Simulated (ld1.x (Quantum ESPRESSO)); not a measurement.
# Er: generating and testing a TM potential, part 2 of 2

Do these settings give a usable potential? It is generated, then checked for transferability, scattering, ghosts and hardness.

ld1.x (Quantum ESPRESSO) 7.5; LDA (PW92), scalar-relativistic. The steps go on from the part before.

## Step 3: Testing the new file in other configurations

Input file Er.test.in:

```
 &input
   title='Er', zed=68., rel=1, dft='PW', iswitch=2,
   config='[Xe] 4f12 5d0 6s0 6p0'
 /
 &test
   file_pseudo='Er.UPF', nconf=10,
   configts(1)='4f12 5s2 5p6 5d0 6s0 6p0',
   configts(2)='4f12 5s2 5p6 5d0 6s2 6p0',
   configts(3)='4f12 5s2 5p6 5d0 6s1 6p0',
   configts(4)='4f11 5s2 5p6 5d0 6s0 6p0',
   configts(5)='4f12 5s2 5p6 5d0 6s0 6p2',
   configts(6)='4f11 5s2 5p6 5d1 6s1 6p0',
   configts(7)='4f12 5s2 5p6 5d0 6s1 6p1',
   configts(8)='4f10 5s2 5p6 5d0 6s0 6p0',
   configts(9)='4f12 5s2 5p6 5d0 6s0 6p0', lsdts(9)=1,
   configts(10)='4f12 5s2 5p6 5d0 6s2 6p0', lsdts(10)=1
 /
```

Run with:

```sh
$ ld1.x < Er.test.in > Er.test.out
```

Er.test.out, the pseudopotential blocks, each with the warnings that came before it:

```text
     ---------------------- Testing the pseudopotential ----------------------

     Er
     scalar relativistic calculation

     atomic number is 68.00   valence charge is 22.00
     dft =PW   lsd =0 sic =0 latt =0  beta=0.20 tr2=1.0E-14
     mesh =1267 r(mesh) = 100.03222 xmin = -7.00 dx = 0.01250

     n l     nl             e AE (Ry)        e PS (Ry)    De AE-PS (Ry)
     4 3     4F   1(12.00)       -1.30493       -1.30491       -0.00002
     1 0     5S   1( 2.00)       -4.89487       -4.89487        0.00000
     2 1     5P   1( 6.00)       -3.01511       -3.01513        0.00002
     3 2     5D   1( 0.00)       -1.00410       -1.00410        0.00000
     2 0     6S   1( 0.00)       -1.09403       -1.14648        0.05245  !
     3 1     6P   1( 0.00)       -0.74535       -0.74811        0.00276

     eps = 6.3E-15  iter = 13

     Etot =  -26154.839323 Ry,  -13077.419661 Ha, -355854.717506 eV
     Etotps =  -489.476693 Ry,    -244.738347 Ha,   -6659.669683 eV

     Ekin =     443.336286 Ry,     221.668143 Ha,    6031.897458 eV
     Encl =    -736.096248 Ry,    -368.048124 Ha,  -10015.099662 eV
     Ehrt =     341.886585 Ry,     170.943292 Ha,    4651.603956 eV
     Ecxc =    -163.873968 Ry,     -81.936984 Ha,   -2229.618916 eV
     (Ecc =    -109.974486 Ry,     -54.987243 Ha,   -1496.279111 eV)
     Epseu=    -374.729348 Ry,    -187.364674 Ha,   -5098.452517 eV

     ---------------------- End of pseudopotential test ----------------------

     ---------------------- Testing the pseudopotential ----------------------

     Er
     [...]
     n l     nl             e AE (Ry)        e PS (Ry)    De AE-PS (Ry)
     4 3     4F   1(12.00)       -0.24675       -0.20168       -0.04506  !
     1 0     5S   1( 2.00)       -3.82367       -3.78334       -0.04033  !
     2 1     5P   1( 6.00)       -1.94984       -1.91132       -0.03852  !
     3 2     5D   1( 0.00)       -0.07925       -0.05811       -0.02115  !
     2 0     6S   1( 2.00)       -0.29294       -0.30192        0.00898  !
     3 1     6P   1( 0.00)       -0.08688       -0.02606       -0.06082  !

     eps = 5.3E-15  iter = 23

     Etot =  -26156.218164 Ry,  -13078.109082 Ha, -355873.477592 eV
     Etotps =  -490.908489 Ry,    -245.454244 Ha,   -6679.150249 eV
     dEtot_ae =      -1.378841 Ry
     dEtot_ps =      -1.431795 Ry,   Delta E=       0.052954 Ry

     [...]
     ---------------------- End of pseudopotential test ----------------------

     ---------------------- Testing the pseudopotential ----------------------

     Er
     [...]
     n l     nl             e AE (Ry)        e PS (Ry)    De AE-PS (Ry)
     4 3     4F   1(12.00)       -0.73681       -0.70844       -0.02837  !
     1 0     5S   1( 2.00)       -4.31912       -4.29451       -0.02461  !
     2 1     5P   1( 6.00)       -2.44368       -2.42058       -0.02310  !
     3 2     5D   1( 0.00)       -0.51023       -0.49521       -0.01502  !
     2 0     6S   1( 1.00)       -0.68584       -0.71034        0.02450  !
     3 1     6P   1( 0.00)       -0.41302       -0.40473       -0.00828  !

     eps = 2.2E-15  iter = 17

     Etot =  -26155.733148 Ry,  -13077.866574 Ha, -355866.878623 eV
     Etotps =  -490.407088 Ry,    -245.203544 Ha,   -6672.328348 eV
     dEtot_ae =      -0.893826 Ry
     dEtot_ps =      -0.930395 Ry,   Delta E=       0.036569 Ry

     [...]
     ---------------------- End of pseudopotential test ----------------------

     ---------------------- Testing the pseudopotential ----------------------

     Er
     [...]
     n l     nl             e AE (Ry)        e PS (Ry)    De AE-PS (Ry)
     4 3     4F   1(11.00)       -2.63071       -2.63945        0.00874  !
     1 0     5S   1( 2.00)       -6.04778       -6.05522        0.00744  !
     2 1     5P   1( 6.00)       -4.08984       -4.08302       -0.00683  !
     3 2     5D   1( 0.00)       -1.85230       -1.83571       -0.01659  !
     2 0     6S   1( 0.00)       -1.73864       -1.84282        0.10417  !
     3 1     6P   1( 0.00)       -1.29035       -1.29708        0.00673  !

     eps = 4.1E-15  iter = 12

     Etot =  -26152.887813 Ry,  -13076.443907 Ha, -355828.165869 eV
     Etotps =  -487.524160 Ry,    -243.762080 Ha,   -6633.104113 eV
     dEtot_ae =       1.951509 Ry
     dEtot_ps =       1.952533 Ry,   Delta E=      -0.001024 Ry

     [...]
     ---------------------- End of pseudopotential test ----------------------

     ---------------------- Testing the pseudopotential ----------------------

     Er
     [...]
     n l     nl             e AE (Ry)        e PS (Ry)    De AE-PS (Ry)
     4 3     4F   1(12.00)       -0.46032       -0.45748       -0.00285
     1 0     5S   1( 2.00)       -4.04437       -4.04128       -0.00309
     2 1     5P   1( 6.00)       -2.16765       -2.16409       -0.00356
     3 2     5D   1( 0.00)       -0.23239       -0.23004       -0.00235
     2 0     6S   1( 0.00)       -0.41213       -0.44390        0.03177  !
     3 1     6P   1( 2.00)       -0.17402       -0.17366       -0.00036

     eps = 4.0E-15  iter = 18

     Etot =  -26155.774645 Ry,  -13077.887323 Ha, -355867.443217 eV
     Etotps =  -490.414009 Ry,    -245.207004 Ha,   -6672.422505 eV
     dEtot_ae =      -0.935323 Ry
     dEtot_ps =      -0.937315 Ry,   Delta E=       0.001993 Ry

     [...]
     ---------------------- End of pseudopotential test ----------------------

     Warning: n=4, l=3 expected 0 nodes, found 1
     ---------------------- Testing the pseudopotential ----------------------

     Er
     [...]
     n l     nl             e AE (Ry)        e PS (Ry)    De AE-PS (Ry)
     4 3     4F   1(11.00)       -1.20098       -1.18381       -0.01718  !
     1 0     5S   1( 2.00)       -4.61756       -4.60180       -0.01577  !
     2 1     5P   1( 6.00)       -2.68504       -2.65537       -0.02968  !
     3 2     5D   1( 1.00)       -0.61629       -0.59068       -0.02562  !
     2 0     6S   1( 1.00)       -0.74036       -0.78106        0.04070  !
     3 1     6P   1( 0.00)       -0.44441       -0.43625       -0.00816  !

     eps = 6.8E-16  iter = 14

     Etot =  -26155.330587 Ry,  -13077.665293 Ha, -355861.401495 eV
     Etotps =  -490.011734 Ry,    -245.005867 Ha,   -6666.949281 eV
     dEtot_ae =      -0.491264 Ry
     dEtot_ps =      -0.535041 Ry,   Delta E=       0.043776 Ry

     [...]
     ---------------------- End of pseudopotential test ----------------------

     ---------------------- Testing the pseudopotential ----------------------

     Er
     [...]
     n l     nl             e AE (Ry)        e PS (Ry)    De AE-PS (Ry)
     4 3     4F   1(12.00)       -0.35902       -0.33443       -0.02459  !
     1 0     5S   1( 2.00)       -3.93956       -3.91779       -0.02177  !
     2 1     5P   1( 6.00)       -2.06451       -2.04370       -0.02081  !
     3 2     5D   1( 0.00)       -0.16014       -0.14845       -0.01169  !
     2 0     6S   1( 1.00)       -0.35821       -0.37937        0.02116  !
     3 1     6P   1( 1.00)       -0.13630       -0.13211       -0.00419

     eps = 2.9E-15  iter = 19

     Etot =  -26156.004740 Ry,  -13078.002370 Ha, -355870.573811 eV
     Etotps =  -490.672925 Ry,    -245.336463 Ha,   -6675.945242 eV
     dEtot_ae =      -1.165417 Ry
     dEtot_ps =      -1.196232 Ry,   Delta E=       0.030815 Ry

     [...]
     ---------------------- End of pseudopotential test ----------------------

     ---------------------- Testing the pseudopotential ----------------------

     Er
     [...]
     n l     nl             e AE (Ry)        e PS (Ry)    De AE-PS (Ry)
     4 3     4F   1(10.00)       -4.15795       -4.17937        0.02142  !
     1 0     5S   1( 2.00)       -7.32257       -7.34834        0.02576  !
     2 1     5P   1( 6.00)       -5.27521       -5.26108       -0.01414  !
     3 2     5D   1( 0.00)       -2.82351       -2.77631       -0.04719  !
     2 0     6S   1( 0.00)       -2.46542       -2.65747        0.19204  !
     3 1     6P   1( 0.00)       -1.92504       -1.94015        0.01510  !

     eps = 7.4E-15  iter =  9

     Etot =  -26149.505379 Ry,  -13074.752690 Ha, -355782.145507 eV
     Etotps =  -484.129762 Ry,    -242.064881 Ha,   -6586.920971 eV
     dEtot_ae =       5.333944 Ry
     dEtot_ps =       5.346932 Ry,   Delta E=      -0.012988 Ry

     [...]
     ---------------------- End of pseudopotential test ----------------------

     ---------------------- Testing the pseudopotential ----------------------

     Er
     [...]
     n l     nl             e AE (Ry)        e PS (Ry)    De AE-PS (Ry)
     4 3     4F   1( 7.00)       -1.35466       -1.35798        0.00332
     1 0     5S   1( 1.00)       -4.92306       -4.92575        0.00270
     2 1     5P   1( 3.00)       -3.03565       -3.03659        0.00094
     3 2     5D   1( 0.00)       -1.01127       -1.01037       -0.00090
     2 0     6S   1( 0.00)       -1.09725       -1.15167        0.05442  !
     3 1     6P   1( 0.00)       -0.74745       -0.75044        0.00298
     4 3     4F   2( 5.00)       -1.24799       -1.24421       -0.00378
     1 0     5S   2( 1.00)       -4.86357       -4.86053       -0.00304
     2 1     5P   2( 3.00)       -2.99252       -2.99169       -0.00083
     3 2     5D   2( 0.00)       -0.99643       -0.99752        0.00109
     2 0     6S   2( 0.00)       -1.09052       -1.14074        0.05021  !
     3 1     6P   2( 0.00)       -0.74310       -0.74566        0.00257

     eps = 5.5E-15  iter = 13

     Etot =  -26154.892685 Ry,  -13077.446343 Ha, -355855.443539 eV
     Etotps =  -489.533588 Ry,    -244.766794 Ha,   -6660.443774 eV
     dEtot_ae =      -0.053362 Ry
     dEtot_ps =      -0.056895 Ry,   Delta E=       0.003532 Ry

     [...]
     ---------------------- End of pseudopotential test ----------------------

     ---------------------- Testing the pseudopotential ----------------------

     Er
     [...]
     n l     nl             e AE (Ry)        e PS (Ry)    De AE-PS (Ry)
     4 3     4F   1( 7.00)       -0.29687       -0.25548       -0.04139  !
     1 0     5S   1( 1.00)       -3.85230       -3.81510       -0.03720  !
     2 1     5P   1( 3.00)       -1.97061       -1.93336       -0.03725  !
     3 2     5D   1( 0.00)       -0.08342       -0.06161       -0.02180  !
     2 0     6S   1( 1.00)       -0.29487       -0.30507        0.01020  !
     3 1     6P   1( 0.00)       -0.08756       -0.02627       -0.06129  !
     4 3     4F   2( 5.00)       -0.19041       -0.14209       -0.04833  !
     1 0     5S   2( 1.00)       -3.79276       -3.74961       -0.04315  !
     2 1     5P   2( 3.00)       -1.92780       -1.88867       -0.03913  !
     3 2     5D   2( 0.00)       -0.07528       -0.05515       -0.02013  !
     2 0     6S   2( 1.00)       -0.29110       -0.29898        0.00788  !
     3 1     6P   2( 0.00)       -0.08627       -0.02588       -0.06039  !

     eps = 4.0E-15  iter = 19

     Etot =  -26156.271441 Ry,  -13078.135721 Ha, -355874.202469 eV
     Etotps =  -490.965198 Ry,    -245.482599 Ha,   -6679.921818 eV
     dEtot_ae =      -1.432118 Ry
     dEtot_ps =      -1.488505 Ry,   Delta E=       0.056386 Ry

     [...]
     ---------------------- End of pseudopotential test ----------------------
```

Energies count from the reference configuration 4f12 5s2 5p6 5d0 6s0 6p0; the error is all-electron less pseudo. Spin-polarised rows fill open shells by Hund's rule and count from the unpolarised reference. A star marks tests that logged a warning.

| valence configuration | charge | ΔE all-electron (eV) | error AE − PS (meV) |
| --- | --- | --- | --- |
| 4f12 5s2 5p6 5d0 6s2 6p0 | 0 | -18.760 | +720 |
| 4f12 5s2 5p6 5d0 6s1 6p0 | +1 | -12.161 | +498 |
| 4f11 5s2 5p6 5d0 6s0 6p0 | +3 | 26.552 | -14 |
| 4f12 5s2 5p6 5d0 6s0 6p2 | 0 | -12.726 | +27 |
| 4f11 5s2 5p6 5d1 6s1 6p0 * | +1 | -6.684 | +596 |
| 4f12 5s2 5p6 5d0 6s1 6p1 | 0 | -15.856 | +419 |
| 4f10 5s2 5p6 5d0 6s0 6p0 | +4 | 72.572 | -177 |
| 4f12 5s2 5p6 5d0 6s0 6p0 (spin-polarised) | +2 | -0.726 | +48 |
| 4f12 5s2 5p6 5d0 6s2 6p0 (spin-polarised) | 0 | -19.485 | +767 |

## Step 4: Does it scatter like the atom?

Taken from the files of the generation run. The phase is arctan(r·u′/u) with u = r·R, unwrapped, with energies in Ry. A pole is an energy at which the radial function vanishes at the test radius. The pseudo phase is shifted by a multiple of π to meet the all-electron one at the reference energy. Levels narrower than the energy grid can be missing from the poles. The last column is the largest difference on the grid between −1 and +1 Ry.

```tsv
channel	radius (bohr)	reference (Ry)	poles AE	poles PS	window around the reference with phases within 0.05 rad (Ry)	largest difference near zero (rad)
s	3.67	-4.89	-4.89, -0.29, 4.26	-4.89, -0.49, 3.21	below -1.6	0.208
p	3.67	-3.02	-3.00, 0.61	-3.00, 0.57	below 2.1	0.030
d	3.67	-1.00	-0.77, 2.31	-0.77, 2.46	below 0.3	0.137
f	3.67	-1.30	-1.30, 1.27, 4.90	-1.30, 1.26	below 2.7	0.012
```

Phases (rad) along the scan:

```tsv
E (Ry)	s AE	s PS	d AE	d PS
-7.00	1.456	1.456	1.461	1.461
-6.48	1.450	1.450	1.456	1.456
-5.96	1.443	1.443	1.450	1.450
-5.44	1.435	1.435	1.443	1.443
-4.92	1.401	1.401	1.435	1.435
-4.40	-1.727	-1.727	1.426	1.426
-3.88	-1.744	-1.744	1.413	1.413
-3.36	-1.766	-1.766	1.397	1.397
-2.84	-1.801	-1.802	1.374	1.374
-2.32	-1.864	-1.866	1.338	1.338
-1.80	-2.027	-2.045	1.264	1.264
-1.28	-3.159	-3.499	0.883	0.884
-0.76	-4.526	-4.602	-1.582	-1.581
-0.24	-4.726	-4.779	-1.834	-1.829
0.28	-4.827	-4.903	-2.260	-2.221
0.80	-4.942	-5.150	-4.017	-3.920
1.32	-5.218	-6.663	-4.514	-4.488
1.84	-6.711	-7.582	-4.647	-4.630
2.36	-7.545	-7.747	-4.718	-4.701
2.88	-7.713	-7.821	-4.775	-4.755
3.40	-7.786	-7.872	-4.842	-4.809
3.92	-7.831	-7.921	-4.967	-4.887
4.44	-7.865	-7.987	-5.500	-5.076
4.96	-7.897	-8.135	-7.346	-6.292
```

## Step 5: Plane-wave convergence, by spherical Bessel functions

This step uses the generator's waves and projectors in a separate script. Basis: spherical Bessel functions vanishing at 20 bohr, q² up to the cutoff; potential fixed at the reference.

All-electron valence levels (Ry): 5p -3.0151, 6p -0.7453, 5d -1.0041, 4f -1.3049, 5s -4.8949, 6s -1.0940. The lowest levels of each channel (Ry) by cutoff; the last column sums, over occupied levels, occupation times the distance from the level at 400 Ry. A positive value at high cutoff is not a bound level.

```tsv
cutoff (Ry)	p #1	p #2	d #1	f #1	s #1	s #2	Σ f·Δε (mRy)
8	-2.8455	-0.7121	-0.9413	-0.2826	-4.6975	-1.1241	13677.0
15	-2.9666	-0.7419	-1.0022	-0.2844	-4.7900	-1.1288	12742.9
25	-2.9895	-0.7440	-1.0041	-0.2850	-4.8819	-1.1426	12414.9
40	-3.0128	-0.7477	-1.0041	-0.2851	-4.8881	-1.1456	12261.1
55	-3.0136	-0.7479	-1.0041	-0.2852	-4.8941	-1.1461	12243.7
90	-3.0151	-0.7481	-1.0041	-0.2860	-4.8948	-1.1464	12223.3
120	-3.0151	-0.7481	-1.0041	-0.2908	-4.8949	-1.1465	12164.9
180	-3.0151	-0.7481	-1.0041	-1.0123	-4.8949	-1.1465	3507.8
260	-3.0151	-0.7481	-1.0041	-1.2998	-4.8949	-1.1465	56.8
300	-3.0151	-0.7481	-1.0041	-1.3041	-4.8949	-1.1465	5.2
400	-3.0151	-0.7481	-1.0041	-1.3046	-4.8949	-1.1465	0.0
```

The sum stays within 10 mRy from 300 Ry and within 1 mRy only somewhere over 300 Ry. The sum leaves out empty levels, which can need more. Ghost test: no level below the all-electron spectrum of its channel (p, d, f, s tested).

## Step 6: Results

This closing draws on all 2 parts.

```
                                                quantity                                   value
               cutoffs for 10 and 1 mRy, occupied levels                  300 Ry and over 300 Ry
                                            bound ghosts                              none found
         largest test error (AE − PS), unpolarised tests  +720 meV, for 4f12 5s2 5p6 5d0 6s2 6p0
largest phase difference near zero energy, channels read                               0.208 rad
```

**Reading.** The worst unpolarised test, 4f12 5s2 5p6 5d0 6s2 6p0, is off by 720 meV on 18.8 eV; by total energies transferability rates as poor. It counts as very hard, with 300 Ry needed at the looser tolerance. The tighter tolerance needs over 300 Ry, and converged work needs a cutoff nearer that. The slowest occupied level is 4f: taken alone it needs 300 Ry to come within 1 mRy, against 70 Ry for 5p. It is free of bound ghosts as far as tested. Of the channels read, s scatters worst near zero energy, by up to 0.21 rad. All of this concerns the isolated atom, not yet a solid.

Time and hardware: the calculation behind this took 3 s of wall time on one thread of Arm Neoverse V1. The machine was shared with other jobs.
